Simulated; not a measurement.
# Ca3BiN: the cost of one run

Computed with an electronic-structure code (DFT PBE, scalar-relativistic, plane waves, PAW, unless a step's input says otherwise).

1 further run of the same task is left out (set aside as unsound or not needed).

## Step 1: The system as given

Symmetry: Pm-3m, No. 221, cubic system. The conventional cell has a = 4.912 Å, b = 4.912 Å, c = 4.912 Å, α = 90.00°, β = 90.00°, γ = 90.00°. Ca (site symmetry 4/mmm) is surrounded by 2 N at 2.46 Å. Bi (site symmetry m-3m) has 12 Ca at 3.47 Å as nearest neighbours. Around N (site symmetry m-3m) lie 6 Ca at 2.46 Å.

Coordinates:

```
Ca Bi N
1.0
     4.91179    0.00000    0.00000
     0.00000    4.91179    0.00000
     0.00000    0.00000    4.91179
Ca Bi N
3 1 1
Direct
  0.00000 0.50000 0.50000
  0.50000 0.00000 0.50000
  0.50000 0.50000 0.00000
  0.00000 0.00000 0.00000
  0.50000 0.50000 0.50000
```

It is the result of an earlier relaxation at this level (volume 23.70 Å³/atom; gap on the mesh: 0.39 eV).

## Step 2: Plan of the scan

The energy is mapped over volume and the cell's shape.

- volume per atom: 5 values from 20.86 to 26.54 Å³
- c/a of the conventional cell: 5 values from 0.886 to 1.128

Nothing else is relaxed (symmetry fixes all fractional coordinates). Energies count from the relaxed crystal. Points are written as (first, second).

## Step 3: Point (20.86 Å³, 1.000)

input.yaml

```yaml
crystal:
  lattice:
    - [4.7068859379, 0.0, 0.0]
    - [0.0, 4.7068859379, 0.0]
    - [0.0, 0.0, 4.7068859379]
  atoms:
    - { symbol: Ca, position: [0.0, 0.5, 0.5] }
    - { symbol: Ca, position: [0.5, 0.0, 0.5] }
    - { symbol: Ca, position: [0.5, 0.5, 0.0] }
    - { symbol: Bi, position: [0.0, 0.0, 0.0] }
    - { symbol: "N", position: [0.5, 0.5, 0.5] }
basis:
  ecutwfc: 520.0
kpoints:
  mp_grid: { grid: [8, 8, 8] }
hamiltonian:
  xc: pbe
scf:
  occupations: { method: gaussian, width: 0.03 }
output:
  forces: true
  stress: true
  eigenvalues: true
```

Run with:

```
> dft run input.yaml --threads 1 --pin off --max-ram 2048MiB --backend cpu --events-out ev --progress --plain --runs-dir out
```

**Question.** How long does this run take on 1 thread of Arm Neoverse V2, shared host, and how much memory does it need?

About 6.3 s, with a peak of 0.42 GiB.
